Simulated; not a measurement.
# Sc2As: one candidate structure, part 3 of 3

Where does Sc2As go from the start given, Fe2P type (P-62m, No. 189)?

DFT PBE, scalar-relativistic, plane waves, PAW. Earlier steps stand in the parts before.

**4. Relaxing cell and atoms**

Contents of input.yaml:

```yaml
crystal:
  lattice:
    - [7.3303279968, 0.0, 0.0]
    - [-3.6651639984, 6.3482502633, 0.0]
    - [0.0, 0.0, 3.882406231]
  atoms:
    - { symbol: Sc, position: [0.2599625092, 0.0, 0.0] }
    - { symbol: Sc, position: [0.7400374908, 0.7400374908, 0.0] }
    - { symbol: Sc, position: [0.0, 0.2599625092, 0.0] }
    - { symbol: Sc, position: [0.5976798836, 0.0, 0.5] }
    - { symbol: Sc, position: [0.4023201164, 0.4023201164, 0.5] }
    - { symbol: Sc, position: [0.0, 0.5976798836, 0.5] }
    - { symbol: As, position: [0.3333333333, 0.6666666667, 0.0] }
    - { symbol: As, position: [0.6666666667, 0.3333333333, 0.0] }
    - { symbol: As, position: [0.0, 0.0, 0.5] }
basis:
  ecutwfc: 420
kpoints:
  mp_grid: { grid: [6, 6, 10] }
hamiltonian:
  xc: pbe
scf:
  occupations: { method: gaussian, width: 0.1 }
output:
  forces: true
  stress: true
  eigenvalues: true
relax:
  adjacent_minimum: "off"
  f_tol: 0.01
  max_steps: 80
  cell: { stress_tol: 0.05 }
```

Launch:

```sh
$ dft run input.yaml --threads 1 --pin off --max-ram 2560MiB --backend cpu --events-out ev --progress --plain --runs-dir out
```

Standard output:

```text
Warning: RAYON_NUM_THREADS=1 ignored (pool sized by the plan → 1); use --threads N
Engine: dft, x86_64-unknown-linux-gnu
Pseudopotentials: kind: paw
Pseudopotential: Sc, paw, valence charge 11, recommended cutoff 420 eV (normal), Sc.paw
Pseudopotential: As, paw, valence charge 15, recommended cutoff 420 eV (normal), As.paw
Functional definition: PBE
  parameter kappa = 0.804
  parameter beta = 0.06672455060314922
  exchange = pbe_x(kappa = kappa, mu = beta*pi^2/3)
  correlation = pbe_c(beta = beta)
Crystal: 9 atoms, lattice volume = 180.667 Å³
Basis set: ecut = 420 eV, 3529 PW (Γ), exchange–correlation on 100×100×54 points (8 copies of the dense FFT grid, shifted against one another)
Bands: 67, of which v1, the nominal top of the filled ones, is band 56 counted from 1 (55 counted from 0)
Symmetry: 12 space group operations
Space group: P-62m (ITA 189), of the structure as read, at distance tolerance 5.7e-5 Å
k-points: 42 of 360 (time reversal used)
Non-local potential: Sc, projectors of the file, l = 0: 3, l = 1: 2, l = 2: 3, l = 3: 1
Non-local potential: As, projectors of the file, l = 0: 2, l = 1: 2, l = 2: 3, l = 3: 1
PAW form: soft (Blöchl's): semilocal exchange-correlation on the pseudo side does not see the compensation charge
PAW one-centre angular grid: Sc, 590 points (default); XC on 64 Gauss nodes
PAW one-centre angular grid: As, 590 points (default); XC on 64 Gauss nodes
Initial density: superposition of atomic densities (neutral atoms: chi_scale 0, normalization atom), corrected by the library's trained network
Initial wavefunctions: pseudopotential atomic-orbital guess
Functional: x = pbe(κ = 0.804, μ = 0.2195149727645171), c = pbe(β = 0.06672455060314922)
SCF iter   1: F=—  HF=-27391.963618 eV  |F-HF|=—  |Δ(HF+E_count)|=         —  Δρ=3.09e-3  dr2=1.52e-2  ethr=1.77e-3  ⟨swp⟩=5.3  Hψ=10492  notcnv=0
preconditioner: auto → Kerker (q_TF=auto, 2.516 Å⁻¹)  [metal: Δε(μ)=0.010 eV  Ē_g=5.398 eV  σ=0.100 eV  W_gap=0.06  n_scr=44 (ndim 8)  ℏωp=15.9 eV  f_vac=0.000  D(μ)=12.67/eV (n_scr^D=130)]
SCF iter   2: F=—  HF=-27391.961876 eV  |F-HF|=—  |Δ(HF+E_count)|=   1.74e-3  Δρ=1.73e-3  dr2=5.10e-3  ethr=1.37e-5  ⟨swp⟩=2.0  Hψ=3494  notcnv=0
SCF iter   3: F=—  HF=-27391.962170 eV  |F-HF|=—  |Δ(HF+E_count)|=   2.93e-4  Δρ=4.61e-4  dr2=4.99e-4  ethr=4.60e-6  ⟨swp⟩=2.1  Hψ=4502  notcnv=0
SCF iter   4: F=—  HF=-27391.962024 eV  |F-HF|=—  |Δ(HF+E_count)|=   1.45e-4  Δρ=1.95e-4  dr2=1.10e-4  ethr=4.49e-7  ⟨swp⟩=2.0  Hψ=4678  notcnv=0
SCF iter   5: F=—  HF=-27391.961989 eV  |F-HF|=—  |Δ(HF+E_count)|=   3.53e-5  Δρ=8.79e-5  dr2=2.10e-5  ethr=9.95e-8  ⟨swp⟩=2.0  Hψ=4696  notcnv=0
SCF iter   6: F=—  HF=-27391.962022 eV  |F-HF|=—  |Δ(HF+E_count)|=   3.35e-5  Δρ=2.39e-5  dr2=1.40e-6  ethr=1.89e-8  ⟨swp⟩=2.0  Hψ=3287  notcnv=0
SCF iter   7: F=—  HF=-27391.962022 eV  |F-HF|=—  |Δ(HF+E_count)|=   6.36e-8  Δρ=7.72e-6  dr2=1.34e-7  ethr=1.26e-9  ⟨swp⟩=2.0  Hψ=4711  notcnv=0
SCF iter   8: F=-27391.962022 eV  HF=-27391.962022 eV  |F-HF|=8.68e-9  |Δ(HF+E_count)|=   1.12e-7  Δρ=3.51e-6  dr2=2.49e-8  ethr=9.01e-11  ⟨swp⟩=9.3  Hψ=11498  notcnv=0
SCF 1 converged in 8 iterations: F = -27391.962022 eV  dr2 = 2.49e-8
relax step   1: F+E_penalty+E_count = -27391.96202231 eV  Δ(F+E_penalty+E_count) = +0.000e0 eV  max|allowed force component| = 3.675e-2 eV/Å  Δτ_max = 0.0000 Å  P = +0.005 GPa  Ω = 180.667 Å³  (8 SCF iters, dr2 threshold 1.00e-7 eV, accepted)
Crystal: 9 atoms, lattice volume = 180.598 Å³
Basis set: ecut = 420 eV, 3517 PW (Γ), exchange–correlation on 100×100×54 points (8 copies of the dense FFT grid, shifted against one another)
Initial density: handed on by an earlier stage of this run
Initial wavefunctions: those handed on with the density
iter 1 solved again at ethr=2.51e-6 eV; its pass at ethr=3.10e-3 eV (dr2=2.79e-3 eV) is discarded
SCF iter   1: F=—  HF=-27391.962412 eV  |F-HF|=—  |Δ(HF+E_count)|=         —  Δρ=1.01e-3  dr2=2.78e-3  ethr=2.51e-6  ⟨swp⟩=1.9  Hψ=13979  notcnv=0
preconditioner: auto → Kerker (q_TF=auto, 2.516 Å⁻¹)  [metal: Δε(μ)=0.009 eV  Ē_g=5.412 eV  σ=0.100 eV  W_gap=0.05  n_scr=44 (ndim 8)  ℏωp=15.9 eV  f_vac=0.000  D(μ)=12.58/eV (n_scr^D=130)]
SCF iter   2: F=—  HF=-27391.962033 eV  |F-HF|=—  |Δ(HF+E_count)|=   3.79e-4  Δρ=5.59e-4  dr2=8.54e-4  ethr=2.51e-6  ⟨swp⟩=2.0  Hψ=2972  notcnv=0
SCF iter   3: F=—  HF=-27391.961862 eV  |F-HF|=—  |Δ(HF+E_count)|=   1.71e-4  Δρ=1.08e-4  dr2=3.49e-5  ethr=7.69e-7  ⟨swp⟩=2.0  Hψ=3400  notcnv=0
SCF iter   4: F=—  HF=-27391.961896 eV  |F-HF|=—  |Δ(HF+E_count)|=   3.36e-5  Δρ=3.64e-5  dr2=2.77e-6  ethr=3.14e-8  ⟨swp⟩=2.0  Hψ=4905  notcnv=0
iter 5 did not close the SCF: its close was put off for the readings that it lacked (scf_convergence_deferred on its scf_iter line)
SCF iter   5: F=-27391.961892 eV  HF=-27391.961892 eV  |F-HF|=7.64e-9  |Δ(HF+E_count)|=   3.77e-6  Δρ=1.82e-5  dr2=4.52e-7  ethr=2.50e-9  ⟨swp⟩=2.0  Hψ=4903  notcnv=0
SCF iter   6: F=-27391.961892 eV  HF=-27391.961892 eV  |F-HF|=3.19e-8  |Δ(HF+E_count)|=   5.61e-8  Δρ=3.68e-6  dr2=2.90e-8  ethr=4.07e-10  ⟨swp⟩=3.3  Hψ=11018  notcnv=0
the search or the solves at the SCF's close seem to have found levels that the self-consistency loop had missed (the run counts 1). By its estimate they hold under 1e-12 electrons; where the run keeps them, the occupations were computed again with them
SCF 2 converged in 6 iterations: F = -27391.961892 eV  dr2 = 2.90e-8
relax step   2: F+E_penalty+E_count = -27391.96189203 eV  Δ(F+E_penalty+E_count) = +1.303e-4 eV  max|allowed force component| = 5.318e-2 eV/Å  Δτ_max = 0.0121 Å  P = -0.022 GPa  Ω = 180.598 Å³  energy of the carried Pulay correction = +1.175e-5 eV  (6 SCF iters, dr2 threshold 6.32e-7 eV, rejected (line search))
Crystal: 9 atoms, lattice volume = 180.615 Å³
iter 1 solved again at ethr=7.93e-7 eV; its pass at ethr=3.10e-3 eV (dr2=8.80e-4 eV) is discarded
SCF iter   1: F=—  HF=-27391.964501 eV  |F-HF|=—  |Δ(HF+E_count)|=         —  Δρ=5.86e-4  dr2=9.33e-4  ethr=7.93e-7  ⟨swp⟩=2.0  Hψ=12906  notcnv=0
preconditioner: auto → Kerker (q_TF=auto, 2.516 Å⁻¹)  [metal: Δε(μ)=0.013 eV  Ē_g=5.413 eV  σ=0.100 eV  W_gap=0.08  n_scr=44 (ndim 8)  ℏωp=15.9 eV  f_vac=0.000  D(μ)=12.69/eV (n_scr^D=142)]
SCF iter   2: F=—  HF=-27391.964371 eV  |F-HF|=—  |Δ(HF+E_count)|=   1.30e-4  Δρ=3.19e-4  dr2=2.75e-4  ethr=7.93e-7  ⟨swp⟩=2.0  Hψ=2987  notcnv=0
SCF iter   3: F=—  HF=-27391.964313 eV  |F-HF|=—  |Δ(HF+E_count)|=   5.79e-5  Δρ=6.28e-5  dr2=1.26e-5  ethr=2.48e-7  ⟨swp⟩=2.0  Hψ=3456  notcnv=0
SCF iter   4: F=—  HF=-27391.964339 eV  |F-HF|=—  |Δ(HF+E_count)|=   2.59e-5  Δρ=1.95e-5  dr2=8.23e-7  ethr=1.14e-8  ⟨swp⟩=2.0  Hψ=4920  notcnv=0
SCF iter   5: F=—  HF=-27391.964336 eV  |F-HF|=—  |Δ(HF+E_count)|=   2.81e-6  Δρ=1.08e-5  dr2=1.66e-7  ethr=7.41e-10  ⟨swp⟩=2.0  Hψ=4910  notcnv=0
SCF iter   6: F=—  HF=-27391.964336 eV  |F-HF|=—  |Δ(HF+E_count)|=   1.30e-8  Δρ=2.42e-6  dr2=1.26e-8  ethr=1.49e-10  ⟨swp⟩=2.0  Hψ=4833  notcnv=0
SCF iter   7: F=—  HF=-27391.964336 eV  |F-HF|=—  |Δ(HF+E_count)|=   3.81e-9  Δρ=4.19e-7  dr2=2.95e-10  ethr=1.13e-11  ⟨swp⟩=2.0  Hψ=4930  notcnv=0
SCF iter   8: F=—  HF=-27391.964336 eV  |F-HF|=—  |Δ(HF+E_count)|=  6.91e-11  Δρ=1.46e-7  dr2=5.05e-11  ethr=1.00e-12  ⟨swp⟩=4.3  Hψ=10016  notcnv=0
SCF iter   9: F=-27391.964336 eV  HF=-27391.964336 eV  |F-HF|=3.64e-12  |Δ(HF+E_count)|=  4.00e-11  Δρ=6.55e-8  dr2=8.73e-12  ethr=1.00e-12  ⟨swp⟩=4.0  Hψ=8874  notcnv=0
SCF 3 converged in 9 iterations: F = -27391.964336 eV  dr2 = 8.73e-12
relax step   3: F+E_penalty+E_count = -27391.96433628 eV  Δ(F+E_penalty+E_count) = -2.314e-3 eV  max|allowed force component| = 5.095e-3 eV/Å  Δτ_max = 0.0033 Å  P = +0.001 GPa  Ω = 180.615 Å³  energy of the carried Pulay correction = +8.784e-6 eV  (9 SCF iters, accepted)
Initial wavefunctions: pseudopotential atomic-orbital guess (no wavefunctions were taken with the density)
iter 1 solved again at ethr=2.24e-7 eV; its pass at ethr=3.10e-3 eV (dr2=2.49e-4 eV) is discarded
SCF iter   1: F=—  HF=-27391.964304 eV  |F-HF|=—  |Δ(HF+E_count)|=         —  Δρ=9.94e-6  dr2=1.06e-8  ethr=2.24e-7  ⟨swp⟩=3.1  Hψ=16615  notcnv=0
eigensolver tolerance schedule: the retry pair's looser diagonalisation over-reported the residual by 23474.13 of it (diagonalisation noise at an unbounded share of the residual, at the tolerance the schedule requests for it); recorded, not acted on — ethr = c·dr2/N_el stays at c = 1.0e-1
preconditioner: auto → Kerker (q_TF=auto, 2.516 Å⁻¹)  [metal: Δε(μ)=0.013 eV  Ē_g=5.412 eV  σ=0.100 eV  W_gap=0.07  n_scr=44 (ndim 8)  ℏωp=15.9 eV  f_vac=0.000  D(μ)=12.67/eV (n_scr^D=142)]
SCF iter   2: F=—  HF=-27391.964333 eV  |F-HF|=—  |Δ(HF+E_count)|=   2.91e-5  Δρ=5.12e-6  dr2=2.86e-9  ethr=9.56e-12  ⟨swp⟩=3.1  Hψ=5637  notcnv=0
SCF iter   3: F=—  HF=-27391.964333 eV  |F-HF|=—  |Δ(HF+E_count)|=   1.29e-7  Δρ=4.31e-7  dr2=1.01e-10  ethr=2.58e-12  ⟨swp⟩=2.0  Hψ=5048  notcnv=0
iter 4 did not close the SCF: its close was put off for the readings that it lacked (scf_convergence_deferred on its scf_iter line)
SCF iter   4: F=-27391.964333 eV  HF=-27391.964333 eV  |F-HF|=3.64e-12  |Δ(HF+E_count)|=  4.11e-10  Δρ=1.41e-7  dr2=1.45e-11  ethr=1.00e-12  ⟨swp⟩=1.0  Hψ=2814  notcnv=0
iter 5 did not close the SCF: its close was put off for the readings that it lacked (scf_convergence_deferred on its scf_iter line)
SCF iter   5: F=-27391.964333 eV  HF=-27391.964333 eV  |F-HF|=1.09e-11  |Δ(HF+E_count)|=  1.46e-11  Δρ=3.05e-8  dr2=1.30e-12  ethr=1.00e-12  ⟨swp⟩=1.0  Hψ=2814  notcnv=0
iter 6 did not close the SCF: its close was put off for the readings that it lacked (scf_convergence_deferred on its scf_iter line)
SCF iter   6: F=-27391.964333 eV  HF=-27391.964333 eV  |F-HF|=1.09e-11  |Δ(HF+E_count)|=  3.64e-12  Δρ=1.10e-8  dr2=1.67e-13  ethr=1.00e-12  ⟨swp⟩=1.0  Hψ=2814  notcnv=0
iter 7 did not close the SCF: its close was put off for the readings that it lacked (scf_convergence_deferred on its scf_iter line)
SCF iter   7: F=-27391.964333 eV  HF=-27391.964333 eV  |F-HF|=1.09e-11  |Δ(HF+E_count)|=  3.64e-12  Δρ=3.53e-9  dr2=2.49e-14  ethr=1.00e-12  ⟨swp⟩=1.0  Hψ=2814  notcnv=0
SCF iter   8: F=-27391.964333 eV  HF=-27391.964333 eV  |F-HF|=7.28e-12  |Δ(HF+E_count)|=    0.00e0  Δρ=8.80e-10  dr2=2.03e-15  ethr=1.00e-12  ⟨swp⟩=2.5  Hψ=6613  notcnv=0
SCF 4 converged in 8 iterations: F = -27391.964333 eV  dr2 = 2.03e-15
relax step   4: F+E_penalty+E_count = -27391.96433340 eV  Δ(F+E_penalty+E_count) = +2.878e-6 eV  max|allowed force component| = 5.096e-3 eV/Å  Δτ_max = 0.0000 Å  P = +0.001 GPa  Ω = 180.615 Å³  stress off target by 4.09e-2 GPa  SCF on the basis re-selected at this cell (its energy is not comparable with the rows above)  (8 SCF iters)
basis re-selected at this cell: Δ(F+E_penalty+E_count) = +2.878e-6 eV, ΔP = -0.000 GPa vs the last step (what re-selecting the basis moved, of the pressure what is left beyond the Pulay correction that the steps carried, after the strain that the cell walked since its last selection, with what the two solves' SCF thresholds leave and, on support functions, any second-order correction that the steps lacked; it is no measure of the basis error at this ecutwfc). This SCF's stress stands 4.09e-2 GPa from its target on what of the cell is left free (relax.cell.stress_tol is 5.00e-2 GPa) and its largest allowed force component is 5.10e-3 eV/Å (relax.f_tol is 1.00e-2 eV/Å): within both
SCF converged after 8 iterations
Free energy (F): -27391.964333 eV
Harris-Foulkes:  -27391.964333 eV  (|F-HF|=7.28e-12)
Internal energy: -27391.900959 eV  (E = F + TS)
E sigma→0 (E₀):  -27391.932646 eV
Entropy (-TS):   -0.063374 eV (-7.042 meV/atom)
Fermi energy:    11.850351 eV
--- Per-component energies (eV) ---
  E_band       = -1477.236656
  E_kinetic    = 1889.195488
  E_local      = -9545.709846  (includes V_loc(G=0)·N_el)
  E_nonlocal   = -1512.161347
  E_hartree    = 4360.537188
  E_xc         = -870.850244
  E_vxc        = -1022.813437  (∫ρ·V_xc dr)
  E_paw        = -11242.522762  (= ΣΔE_a)
  E_vpaw       = -6.821977  (= ΣTr[D̂ρ^β])
  E_aug_tail   = 0.000089  (compensation charges beyond the density's cutoff)
  E_ewald      = -10470.389524
  E_smearing   = -0.063374  (= −TS)
  E_closure    = 0.000000  (closes the sum)
  Σ components = -27391.964333   (vs F -27391.964333, Δ=0.00e0)
--- Forces (eV/Å), atoms counted from 1 ---
  atom   1  Sc    -0.00468540     0.00000000    -0.00000000
  atom   2  Sc     0.00234270     0.00405767     0.00000000
  atom   3  Sc     0.00234270    -0.00405767     0.00000000
  atom   4  Sc    -0.00509558    -0.00000000    -0.00000000
  atom   5  Sc     0.00254779     0.00441290     0.00000000
  atom   6  Sc     0.00254779    -0.00441290     0.00000000
  atom   7  As    -0.00000000    -0.00000000     0.00000000
  atom   8  As    -0.00000000     0.00000000    -0.00000000
  atom   9  As    -0.00000000     0.00000000     0.00000000
  max |Σ_I F_I| component: 2.05e-17 eV/Å
--- Stress (GPa, compression-positive) ---
        0.021922      -0.000000       0.000000
        0.000000       0.021922       0.000000
        0.000000       0.000000      -0.040879
  P = ⅓ Tr σ = 0.0010 GPa (0.010 kbar)
--- Band table (eV; the first three rows and the last of 42) ---
  k-point 0: bands = ["-37.6307", "-37.6226", "-37.6226", "-37.3270", "-37.3179", "-37.3179", "-23.6435", "-23.6435", "-23.6283", "-23.6283", "-23.6120", "-23.5464", "-23.5464", "-23.5457", "-23.5456", "-23.5455", "-23.5455", "-23.5444", "-23.5444", "-23.5440", "-23.5440", "-16.3646", "-16.3156", "-16.3093", "-16.2897", "-16.2897", "-16.2743", "-16.2743", "-16.2700", "-16.2700", "-16.0360", "-16.0360", "-16.0210", "-15.9659", "-15.9659", "-15.9491", "-15.9488", "-15.9185", "-15.9185", "0.1088", "0.8198", "1.0424", "7.4815", "7.4815", "7.6847", "7.6847", "9.1533", "9.1533", "9.3281", "9.8863", "10.6930", "10.9046", "11.5090", "11.6842", "11.6842", "11.8254", "11.8254", "12.6036", "12.6036", "13.1802", "13.1802", "13.2271", "13.6444", "13.6444", "13.7246", "13.8929", "13.8929"]
  k-point 1: bands = ["-37.6300", "-37.6223", "-37.6223", "-37.3272", "-37.3177", "-37.3177", "-23.6435", "-23.6435", "-23.6283", "-23.6283", "-23.6117", "-23.5464", "-23.5464", "-23.5456", "-23.5456", "-23.5455", "-23.5454", "-23.5444", "-23.5444", "-23.5441", "-23.5441", "-16.3606", "-16.3254", "-16.2952", "-16.2927", "-16.2927", "-16.2860", "-16.2860", "-16.2683", "-16.2683", "-16.0284", "-16.0284", "-16.0260", "-15.9674", "-15.9674", "-15.9571", "-15.9518", "-15.9178", "-15.9178", "0.1712", "0.8504", "1.0644", "7.5616", "7.5616", "7.7514", "7.7514", "9.0661", "9.1370", "9.1370", "9.6969", "9.8706", "11.5011", "11.6162", "11.6162", "11.6302", "11.7352", "11.7352", "12.6616", "12.6616", "13.0867", "13.0867", "13.1414", "13.7136", "13.7136", "13.8131", "13.8996", "13.9698"]
  k-point 2: bands = ["-37.6282", "-37.6218", "-37.6218", "-37.3278", "-37.3171", "-37.3171", "-23.6436", "-23.6436", "-23.6283", "-23.6283", "-23.6110", "-23.5465", "-23.5465", "-23.5456", "-23.5456", "-23.5449", "-23.5449", "-23.5444", "-23.5444", "-23.5443", "-23.5443", "-16.3501", "-16.3342", "-16.3133", "-16.3133", "-16.3016", "-16.3016", "-16.2741", "-16.2634", "-16.2634", "-16.0399", "-16.0124", "-16.0124", "-15.9782", "-15.9680", "-15.9680", "-15.9599", "-15.9183", "-15.9183", "0.3446", "0.9313", "1.1236", "7.7822", "7.7822", "7.9342", "7.9342", "8.4967", "8.8694", "9.0903", "9.0903", "9.2446", "11.4428", "11.4428", "11.5997", "11.5997", "11.8112", "12.0494", "12.7000", "12.7000", "12.8225", "12.8225", "13.0617", "13.5543", "13.9561", "13.9561", "14.1646", "14.1646"]
  k-point 41: bands = ["-37.6218", "-37.6218", "-37.6202", "-37.3292", "-37.3157", "-37.3157", "-23.6438", "-23.6438", "-23.6283", "-23.6283", "-23.6091", "-23.5462", "-23.5461", "-23.5461", "-23.5459", "-23.5449", "-23.5447", "-23.5447", "-23.5445", "-23.5435", "-23.5435", "-16.3682", "-16.3682", "-16.3481", "-16.3221", "-16.3221", "-16.3203", "-16.2780", "-16.2344", "-16.2344", "-16.0575", "-16.0210", "-16.0210", "-15.9789", "-15.9789", "-15.9773", "-15.9514", "-15.9227", "-15.9227", "0.9386", "1.2070", "1.2070", "6.9293", "7.4193", "7.4193", "8.6311", "8.6311", "8.6425", "8.7610", "8.7610", "9.2148", "11.2479", "11.5820", "11.5820", "11.6755", "11.6755", "11.7051", "11.7700", "12.9778", "12.9778", "13.0345", "13.0345", "14.2797", "14.4308", "14.4826", "14.4826", "14.5192"]
--- Relaxed structure (3 steps of the walk, 2 accepted, 1 SCFs on fresh bases) ---
  F+E_penalty+E_count = -27391.96433340 eV   max|allowed force component| = 5.096e-3 eV/Å   (the final SCF, on the basis selected at the relaxed cell)
  cell:  # Å, volume = 180.6154 Å³
    - [7.347309774256912, 1.6258477343730755e-36, 3.5048991278925987e-19]
    - [-3.673654887128456, 6.362956913980195, -1.7524495639462996e-19]
    - [1.856321056724623e-19, -1.1022177674722726e-35, 3.86337991666696]
  atoms:
    - { symbol: Sc, position: [0.2599528239039603, 7.590558220451278e-21, 3.3837191684371537e-22] }
    - { symbol: Sc, position: [0.7400471760960396, 0.7400471760960395, -1.6918595842185468e-22] }
    - { symbol: Sc, position: [-2.7755575615628914e-17, 0.25995282390396024, -1.6918595842184715e-22] }
    - { symbol: Sc, position: [0.5981355592816726, 7.59055822045128e-21, 0.49999999999999994] }
    - { symbol: Sc, position: [0.4018644407183274, 0.4018644407183274, 0.49999999999999994] }
    - { symbol: Sc, position: [-5.552378388942632e-17, 0.5981355592816725, 0.49999999999999994] }
    - { symbol: As, position: [0.33333333333333326, 0.6666666666666666, 2.9634762086431516e-36] }
    - { symbol: As, position: [0.6666666666666667, 0.33333333333333326, -6.018531076210112e-36] }
    - { symbol: As, position: [3.795279110225626e-21, 7.590558220451281e-21, 0.49999999999999994] }
```

It took 7.2 min on 1 thread of AMD EPYC 7R43 (Zen 3), shared host; peak memory 0.71 GiB.

Relaxation path:

| step | E - E(step 1) (eV/cell) | largest force component (eV/Å) | pressure (GPa) | volume (Å³) |
| --- | --- | --- | --- | --- |
| 1 | 0.0000 | 0.0367 | 0.01 | 180.67 |
| 2 | 0.0001 | 0.0532 | -0.02 | 180.60 |
| 3 | -0.0023 | 0.0051 | 0.00 | 180.62 |
| 4 | -0.0023 | 0.0051 | 0.00 | 180.62 |

Step 1 is the start. Step 4 repeats the geometry before it on a plane-wave basis chosen anew for that cell, so its energy need not be comparable with the rows above. Step 2 was tried and not accepted.

|  | before | after | change |
| --- | --- | --- | --- |
| a (Å) | 7.330 | 7.347 | +0.2 % |
| b (Å) | 7.330 | 7.347 | +0.2 % |
| c (Å) | 3.882 | 3.863 | -0.5 % |
| volume (Å³/atom) | 20.07 | 20.07 | 0.0 % |
| shortest distance (Å) | 2.720 | 2.716 | -0.1 % |
| space group (0.01 Å) | P-62m | P-62m | same |

Forces and stress were held to the start's 12 operations: a distortion of lower symmetry was not tested.

**5. Results**

This closing draws on all 3 parts. Changes of volume or cell count from the first structure of part 1.

Formation energies count from the elements, computed with the same settings in runs not shown here.

```
                          quantity                                                                       value
                              cell  a = 7.347 Å, b = 7.347 Å, c = 3.863 Å, α = 90.00°, β = 90.00°, γ = 120.00°
                       space group                                                             P-62m (No. 189)
                            volume                                                               20.07 Å³/atom
                   gap on the mesh                                                                none (metal)
formation energy from the elements                                                              -0.963 eV/atom
```

In words: The space group stayed P-62m, and from the first guess the volume went from 17.12 to 20.07 Å³/atom. With -0.96 eV/atom it lies under the elements, which doesn't yet make it stable against other compounds of them.
